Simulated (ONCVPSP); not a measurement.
**Pseudopotential generation for chlorine: ONCV, LDA (Perdew-Wang 92)**

Aim: build the potential from the settings below, then test how well it stands in for the atom: other configurations, scattering, ghost states and the plane-wave cutoff that it needs.

Program: ONCVPSP 4.0.1.1 (patched build). Reference atom: LDA (Perdew-Wang 92), scalar-relativistic, spherical and spin-unpolarised. All values are calculated.

### Step 1. Starting point

The settings as typed:

| Quantity | Value |
| --- | --- |
| element | chlorine (Cl, Z = 17) |
| type | optimised norm-conserving Vanderbilt (ONCV) |
| frozen core | [He] |
| valence charge | 15 |
| reference configuration | 2s2 2p6 3s2 3p5 |
| partial waves | 2s+3s: rc 0.85 bohr, ncon 4, nbas 9, qcut 11.7 1/bohr, 2 projectors; 2p+3p: rc 0.80 bohr, ncon 3, nbas 8, qcut 13.5 1/bohr, 2 projectors; d scattering state at 0.22 Ha: rc 0.65 bohr, ncon 5, nbas 9, qcut 12.5 1/bohr, 2 projectors, debl 2.7 Ha |
| local potential | polynomial inside 0.65 bohr (lpopt 5, dvloc0 6 Ha) |
| core correction | not asked for |

The outer shells as boxes (Hund's rule for the drawing; the calculation is spin-unpolarised):

```
[He] core
2s [↑↓]
2p [↑↓][↑↓][↑↓]
3s [↑↓]
3p [↑↓][↑↓][↑ ]
```

The nodes and maxima of the atom's own shells, from an earlier all-electron run, set the scale for the radii.

All-electron outer shells of the reference configuration (LDA (PZ), scalar-relativistic, ld1.x):

```tsv
shell	level (eV)	outermost node (bohr)	outermost maximum (bohr)
1s	-2741.96	–	0.06
2s	-251.73	0.12	0.36
2p	-191.63	–	0.30
3s	-20.69	0.56	1.27
3p	-8.70	0.53	1.43
```

### Step 2. The generation run

Input file Cl.dat:

```
# ATOM AND REFERENCE CONFIGURATION
# atsym  z   nc   nv     iexc    psfile
  Cl 17.00    1    4  -001012      upf
#
#   n    l    f
    1    0    2.00
    2    0    2.00
    2    1    6.00
    3    0    2.00
    3    1    5.00
#
# PSEUDOPOTENTIAL AND OPTIMIZATION
# lmax
    2
#
#   l,   rc,      ep,       ncon, nbas, qcut
    0    0.85    0.00    4    9   11.70
    1    0.80    0.00    3    8   13.50
    2    0.65    0.22    5    9   12.50
#
# LOCAL POTENTIAL
# lloc, lpopt,  rc(5),   dvloc0
    4    5    0.65    6.00
#
# VANDERBILT-KLEINMAN-BYLANDER PROJECTORs
# l, nproj, debl
    0    2    3.50
    1    2    1.30
    2    2    2.70
#
# MODEL CORE CHARGE
# icmod, fcfact, rcfact
    0    0.00    0.00
#
# LOG DERIVATIVE ANALYSIS
# epsh1, epsh2, depsh
  -11.00    5.00    0.04
#
# OUTPUT GRID
# rlmax, drl
    6.00    0.01
#
# TEST CONFIGURATIONS
# ncnf
    4
# nvcnf
#   n    l    f
    4
    2    0    2.00
    2    1    6.00
    3    0    2.00
    3    1    4.00
#
    4
    2    0    2.00
    2    1    6.00
    3    0    2.00
    3    1    3.00
#
    4
    2    0    2.00
    2    1    6.00
    3    0    2.00
    3    1    2.00
#
    4
    2    0    1.00
    2    1    6.00
    3    0    2.00
    3    1    5.00
#
```

Started as:

```sh
$ oncvpsp.x < Cl.dat > Cl.out
```

Output in Cl.out (without the consistency checks and plot data):

```text
ONCVPSP  (Optimized Norm-Conservinng Vanderbilt PSeudopotential)
scalar-relativistic version 4.0.1.1, modified

#   n    l    f        energy (Ha)
    1    0    2.00    -1.0076402E+02
    2    0    2.00    -9.2505545E+00
    2    1    6.00    -7.0420529E+00
    3    0    2.00    -7.6043264E-01
    3    1    5.00    -3.1977735E-01

Reference configufation results
  iterations    21
  all-electron total energy (Ha)   -4.60117130D+02

Begin loop to  construct optimized pseudo wave functions
and semi-local pseudopoentials for all angular momenta

Calculating optimized projector #   1

 for l=   0

    Fraction of norm inside rc  0.966376
    Optimizing pswf for qcut=  11.71 a_B^-1,  ecut=  68.59 Ha
    Residual kinetic energy error=  7.72D-06 Ha

    Energy error per electron        Cutoff
         Ha          eV             Ha
         0.01000     0.27211       40.51
         0.00100     0.02721       51.15
         0.00010     0.00272       60.08
         0.00001     0.00027       68.07

Calculating optimized projector #   2

 for l=   0

    Fraction of norm inside rc  0.088880
    Optimizing pswf for qcut=  11.71 a_B^-1,  ecut=  68.59 Ha
    Residual kinetic energy error=  1.43D-05 Ha

    Energy error per electron        Cutoff
         Ha          eV             Ha
         0.01000     0.27211       32.29
         0.00100     0.02721       42.92
         0.00010     0.00272       51.85
         0.00001     0.00027      111.10

Calculating optimized projector #   1

 for l=   1

    Fraction of norm inside rc  0.953087
    Optimizing pswf for qcut=  13.50 a_B^-1,  ecut=  91.17 Ha
    Residual kinetic energy error=  1.68D-03 Ha

    Energy error per electron        Cutoff
         Ha          eV             Ha
         0.01000     0.27211       79.45
         0.00100     0.02721      118.03
         0.00010     0.00272      456.86

Calculating optimized projector #   2

 for l=   1

    Fraction of norm inside rc  0.051271
    Optimizing pswf for qcut=  13.50 a_B^-1,  ecut=  91.17 Ha
    Residual kinetic energy error=  1.27D-03 Ha

    Energy error per electron        Cutoff
         Ha          eV             Ha
         0.01000     0.27211       75.36
         0.00100     0.02721       93.52
         0.00010     0.00272      309.32
         0.00001     0.00027      547.05

   Wellstate for l =  2  n =  3
     eigenvalue =   0.2200
     asymptotic potential =   0.7200
     half-point radius =  6.7682

   Wellstate for l =  2  n =  4
     eigenvalue =   2.9200
     asymptotic potential =   3.4200
     half-point radius =  2.1517

Calculating optimized projector #   1

 for l=   2

    Fraction of norm inside rc  0.006986
    Optimizing pswf for qcut=  12.51 a_B^-1,  ecut=  78.22 Ha
    Residual kinetic energy error=  2.86D-04 Ha

    Energy error per electron        Cutoff
         Ha          eV             Ha
         0.01000     0.27211       25.94
         0.00100     0.02721       58.52
         0.00010     0.00272      101.16
         0.00001     0.00027      571.88

Calculating optimized projector #   2

 for l=   2

    Fraction of norm inside rc  0.051192
    Optimizing pswf for qcut=  12.51 a_B^-1,  ecut=  78.22 Ha
    Residual kinetic energy error=  3.02D-03 Ha

    Energy error per electron        Cutoff
         Ha          eV             Ha
         0.01000     0.27211       60.64
         0.00100     0.02721       94.51
         0.00010     0.00272      341.86
         0.00001     0.00027      834.75

Construct Vanderbilt / Kleinmman-Bylander projectors

B matrix Hermiticity error, ll=   0
   1   2    1.6732E-03

  Orthonormal projector coefficients  3.1553E+00 -3.1540E+00

B matrix Hermiticity error, ll=   1
   1   2    9.9557E-04

  Orthonormal projector coefficients -2.0305E+01 -7.9416E+00

B matrix Hermiticity error, ll=   2
   1   2    2.9082E-05

  Orthonormal projector coefficients -2.3009E+02 -8.8425E+00

Pseudoatom total energy -175.542066

Diagnostic tests using Vanderbilt-Kleinman-Bylander pseudopotentials
  1 or more projectors used as specified by nproj input data

   l    rcore       rmatch      e in        delta e   norm test  slope test

   0   0.8547753   0.8807281  -9.2505545   0.0000391   1.0003464   1.0003062
   0   0.8547753   0.8807281  -0.7604326   0.0000310   1.0000690   1.0000521

   1   0.8003394   0.8246394  -7.0420529  -0.0002680   1.0001776   1.0001597
   1   0.8003394   0.8246394  -0.3197774   0.0000013   0.9999923   1.0001287

   2   0.6530446   0.6728724   0.2200000   0.0002438   1.0002403   1.0002403
   2   0.6530446   0.6728724   2.9200000   0.0003411   1.0003090   1.0003090

 Testing for bound ghosts
   n   l    E NL Schr. Eq   E Basis Diag.   E Cutoff

   1   0       -9.250515       -9.250514    479.84
   2   0       -0.760402       -0.586329    479.84

   2   1       -7.042321       -7.041975    474.57
   3   1       -0.319776        0.064635    474.57

 Testing for highly-localized positive-energy ghosts
       l    <radius>/rc     E Basis Diag.   E Cutoff

       2        0.728871      457.954171   1032.37  WARNING - GHOST(+)

Test configuration 0

   n   l     f        eae           eps        diff
   1   0  2.0000 -100.76402310
   2   0  2.0000   -9.25055455   -9.25051540    3.91D-05
   2   1  6.0000   -7.04205294   -7.04232093   -2.68D-04
   3   0  2.0000   -0.76043264   -0.76040163    3.10D-05
   3   1  5.0000   -0.31977735   -0.31977604    1.31D-06

    Total energies and differences
      AE_ref= -4.60117130D+02  AE_tst= -4.60117130D+02  dif=  0.00D+00
      PS_ref= -1.75542066D+02  PS_tst= -1.75542066D+02  dif=  3.13D-13
      PSP excitation error= -3.13D-13

Test configuration 1

   n   l     f        eae           eps        diff
   1   0  2.0000 -101.24470841
   2   0  2.0000   -9.72090629   -9.72038865    5.18D-04
   2   1  6.0000   -7.51365095   -7.51188864    1.76D-03
   3   0  2.0000   -1.17825660   -1.17825146    5.14D-06
   3   1  4.0000   -0.71696583   -0.71691514    5.07D-05

    Total energies and differences
      AE_ref= -4.60117130D+02  AE_tst= -4.59603778D+02  dif=  5.13D-01
      PS_ref= -1.75542066D+02  PS_tst= -1.75028688D+02  dif=  5.13D-01
      PSP excitation error= -2.60D-05

Test configuration 2

   n   l     f        eae           eps        diff
   1   0  2.0000 -101.81734296
   2   0  2.0000  -10.27348104  -10.27232894    1.15D-03
   2   1  6.0000   -8.06855908   -8.06315318    5.41D-03
   3   0  2.0000   -1.64897966   -1.64897724    2.43D-06
   3   1  3.0000   -1.16732224   -1.16709918    2.23D-04

    Total energies and differences
      AE_ref= -4.60117130D+02  AE_tst= -4.58665684D+02  dif=  1.45D+00
      PS_ref= -1.75542066D+02  PS_tst= -1.74090644D+02  dif=  1.45D+00
      PSP excitation error=  2.33D-05

Test configuration 3

   n   l     f        eae           eps        diff
   1   0  2.0000 -102.47353761
   2   0  2.0000  -10.89837443  -10.89639217    1.98D-03
   2   1  6.0000   -8.69703485   -8.68610926    1.09D-02
   3   0  2.0000   -2.16254573   -2.16247769    6.80D-05
   3   1  2.0000   -1.66166094   -1.66105154    6.09D-04

    Total energies and differences
      AE_ref= -4.60117130D+02  AE_tst= -4.57254675D+02  dif=  2.86D+00
      PS_ref= -1.75542066D+02  PS_tst= -1.72679926D+02  dif=  2.86D+00
      PSP excitation error=  3.14D-04

Test configuration 4

   n   l     f        eae           eps        diff
   1   0  2.0000 -102.46954361
   2   0  1.0000  -10.50162445  -10.56258990   -6.10D-02
   2   1  6.0000   -8.34673217   -8.31973059    2.70D-02
   3   0  2.0000   -1.28925812   -1.29367762   -4.42D-03
   3   1  5.0000   -0.80434288   -0.80388430    4.59D-04

    Total energies and differences
      AE_ref= -4.60117130D+02  AE_tst= -4.50252523D+02  dif=  9.86D+00
      PS_ref= -1.75542066D+02  PS_tst= -1.65646681D+02  dif=  9.90D+00
      PSP excitation error= -3.08D-02
```

It took 3.3 s on 1 thread of AMD EPYC 9R45, shared host.

Partial waves on a coarse radial grid (AE all-electron, PS pseudo):

| r (bohr) | 2p AE | 2p PS | 2s AE | 2s PS |
| --- | --- | --- | --- | --- |
| 0.042 | 0.1960 | 0.0497 | -0.7299 | 0.2797 |
| 0.085 | 0.5657 | 0.1952 | -0.4873 | 0.5540 |
| 0.128 | 0.9221 | 0.4163 | 0.0513 | 0.8047 |
| 0.170 | 1.1935 | 0.6770 | 0.5777 | 1.0176 |
| 0.212 | 1.3757 | 0.9500 | 1.0003 | 1.1920 |
| 0.255 | 1.4779 | 1.2094 | 1.3006 | 1.3262 |
| 0.298 | 1.5109 | 1.4199 | 1.4776 | 1.4141 |
| 0.340 | 1.4929 | 1.5590 | 1.5539 | 1.4564 |
| 0.382 | 1.4390 | 1.6220 | 1.5572 | 1.4584 |
| 0.425 | 1.3595 | 1.6105 | 1.5078 | 1.4248 |
| 0.467 | 1.2673 | 1.5364 | 1.4254 | 1.3635 |
| 0.510 | 1.1652 | 1.4140 | 1.3200 | 1.2789 |
| 0.552 | 1.0632 | 1.2673 | 1.2065 | 1.1816 |
| 0.595 | 0.9602 | 1.1073 | 1.0872 | 1.0739 |
| 0.638 | 0.8612 | 0.9518 | 0.9699 | 0.9636 |
| 0.680 | 0.7700 | 0.8148 | 0.8606 | 0.8579 |
| 0.722 | 0.6853 | 0.7001 | 0.7586 | 0.7576 |
| 0.765 | 0.6057 | 0.6073 | 0.6628 | 0.6625 |
| 0.807 | 0.5349 | 0.5348 | 0.5782 | 0.5780 |
| 0.850 | 0.4695 | 0.4694 | 0.5004 | 0.5003 |
| 0.892 | 0.4123 | 0.4122 | 0.4331 | 0.4330 |
| 0.935 | 0.3600 | 0.3599 | 0.3723 | 0.3722 |
| 0.977 | 0.3147 | 0.3146 | 0.3203 | 0.3202 |
| 1.020 | 0.2736 | 0.2736 | 0.2739 | 0.2738 |
| 1.062 | 0.2383 | 0.2383 | 0.2345 | 0.2344 |
| 1.105 | 0.2066 | 0.2065 | 0.1997 | 0.1996 |

### Step 3. The configuration tests of the same run

Excitation and ionisation energies from 2s2 2p6 3s2 3p5, with the error of the potential.

| valence configuration | charge | ΔE all-electron (eV) | error AE − PS (meV) |
| --- | --- | --- | --- |
| 2s2 2p6 3s2 3p4 | +1 | 13.969 | -0.7 |
| 2s2 2p6 3s2 3p3 | +2 | 39.496 | +0.6 |
| 2s2 2p6 3s2 3p2 | +3 | 77.891 | +8.5 |
| 2s1 2p6 3s2 3p5 | +1 | 268.429 | -838 |

### Step 4. Logarithmic derivatives

Taken from the files of the generation run. The phase is arctan(r·R′/R) of the radial function R, unwrapped, with energies in Ha. A pole is an energy at which the radial function vanishes at the test radius. The pseudo phase is shifted by a multiple of π to meet the all-electron one at the reference energy. Levels narrower than the energy grid can be missing from the poles. The last column is the largest difference on the grid between −0.5 and +0.5 Ha.

| channel | radius (bohr) | reference (Ha) | poles AE | poles PS | window around the reference with phases within 0.05 rad (Ha) | largest difference near zero (rad) |
| --- | --- | --- | --- | --- | --- | --- |
| s | 0.87 | -0.76 | -8.38 | -8.38 | the whole range | 0.000 |
| p | 0.81 | -0.32 | -6.04 | -6.04 | the whole range | 0.000 |
| d | 0.66 | 0.22 | none | none | the whole range | 0.000 |

Phases (rad) along the scan:

| E (Ha) | s AE | s PS | d AE | d PS |
| --- | --- | --- | --- | --- |
| -10.96 | 0.472 | 0.472 | 1.135 | 1.135 |
| -10.08 | -0.641 | -0.641 | 1.113 | 1.113 |
| -9.20 | -1.346 | -1.346 | 1.089 | 1.089 |
| -8.32 | -1.583 | -1.583 | 1.061 | 1.061 |
| -7.44 | -1.701 | -1.701 | 1.029 | 1.029 |
| -6.56 | -1.780 | -1.781 | 0.991 | 0.991 |
| -5.68 | -1.847 | -1.847 | 0.947 | 0.947 |
| -4.80 | -1.910 | -1.910 | 0.895 | 0.895 |
| -3.92 | -1.978 | -1.978 | 0.832 | 0.832 |
| -3.04 | -2.058 | -2.058 | 0.755 | 0.755 |
| -2.16 | -2.157 | -2.158 | 0.661 | 0.661 |
| -1.28 | -2.291 | -2.291 | 0.545 | 0.545 |
| -0.40 | -2.477 | -2.477 | 0.402 | 0.402 |
| 0.48 | -2.739 | -2.739 | 0.229 | 0.229 |
| 1.36 | -3.084 | -3.084 | 0.029 | 0.030 |
| 2.24 | -3.458 | -3.458 | -0.186 | -0.186 |
| 3.12 | -3.775 | -3.776 | -0.399 | -0.399 |
| 4.00 | -4.006 | -4.007 | -0.592 | -0.592 |
| 4.88 | -4.167 | -4.168 | -0.758 | -0.757 |

### Step 5. Convergence and ghost test

From the same output: the cutoffs (Ha) at which the residual kinetic energy of the hardest occupied pseudo-wave falls to 1 and 0.1 mHa per electron are 118 Ha and 457 Ha.

The program's own ghost test: no bound ghost flagged; GHOST(+) flagged for d at 12461.6 eV.

Cutoff (Ha) at which the first wave of each channel reaches a given error (Ha per electron):

| error | s | p | d |
| --- | --- | --- | --- |
| 1.0e-02 | 40.5 | 79.5 | 25.9 |
| 3.2e-03 | 46.0 | 87.0 | 41.5 |
| 1.0e-03 | 51.1 | 118.0 | 58.5 |
| 3.2e-04 | 55.8 | 331.2 | 76.7 |
| 1.0e-04 | 60.1 | 456.9 | 101.2 |

### Step 6. What came out

```
                                                quantity                          value
  cutoffs for 1 and 0.1 mHa per electron, occupied waves              118 Ha and 457 Ha
                                            bound ghosts                     none found
                                          GHOST(+) flags                  d at 12462 eV
                            largest test error (AE − PS)  -838 meV, for 2s1 2p6 3s2 3p5
largest phase difference near zero energy, channels read                      0.000 rad
```

**Reading.** That test lies far up in energy; among those under 40 eV, nearer to bonding, the largest error is 0.7 meV. The potential is very hard: the looser tolerance needs 118 Ha. At the looser tolerance the 2p wave is the slowest; 3p needs 94 Ha. No bound ghost shows below the valence levels. Near zero energy the phases of the channels with partial waves agree within 0.001 rad. The program also flags highly localised states, GHOST(+) (d).
